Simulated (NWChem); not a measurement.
Atomisation of bromotrifluoromethane (CBrF₃)

```
C
F 1 1.3178
F 1 1.3178 2 108.95
F 1 1.3178 2 108.95 3 -118.74
Br 1 1.9311 2 109.99 3 120.63
```
Charge 0, spin multiplicity 1.

The numbers come from NWChem runs, not from measurements. The geometry was optimised at PBE0/def2-SVP, a minimum by its harmonic frequencies.

Basis set: def2-TZVP. The atomisation energy is electronic alone: no zero-point, thermal, spin-orbit or counterpoise terms. No value is extrapolated to the basis-set limit. Free atoms are single determinants with multiplicities F 2, C 3, Br 2.

The Hamiltonian is non-relativistic. The stability of the SCF solutions was not checked. Open-shell Hartree-Fock references start from PBE0 orbitals.

Task: One of these methods gave an atomisation energy of 381.2 kcal/mol. Which?
(A) PBE
(B) HF
(C) PBE0
(D) BHandHLYP

Result: D, BHandHLYP. The others give 445.9 (PBE), 422.4 (PBE0), 263.0 (HF).
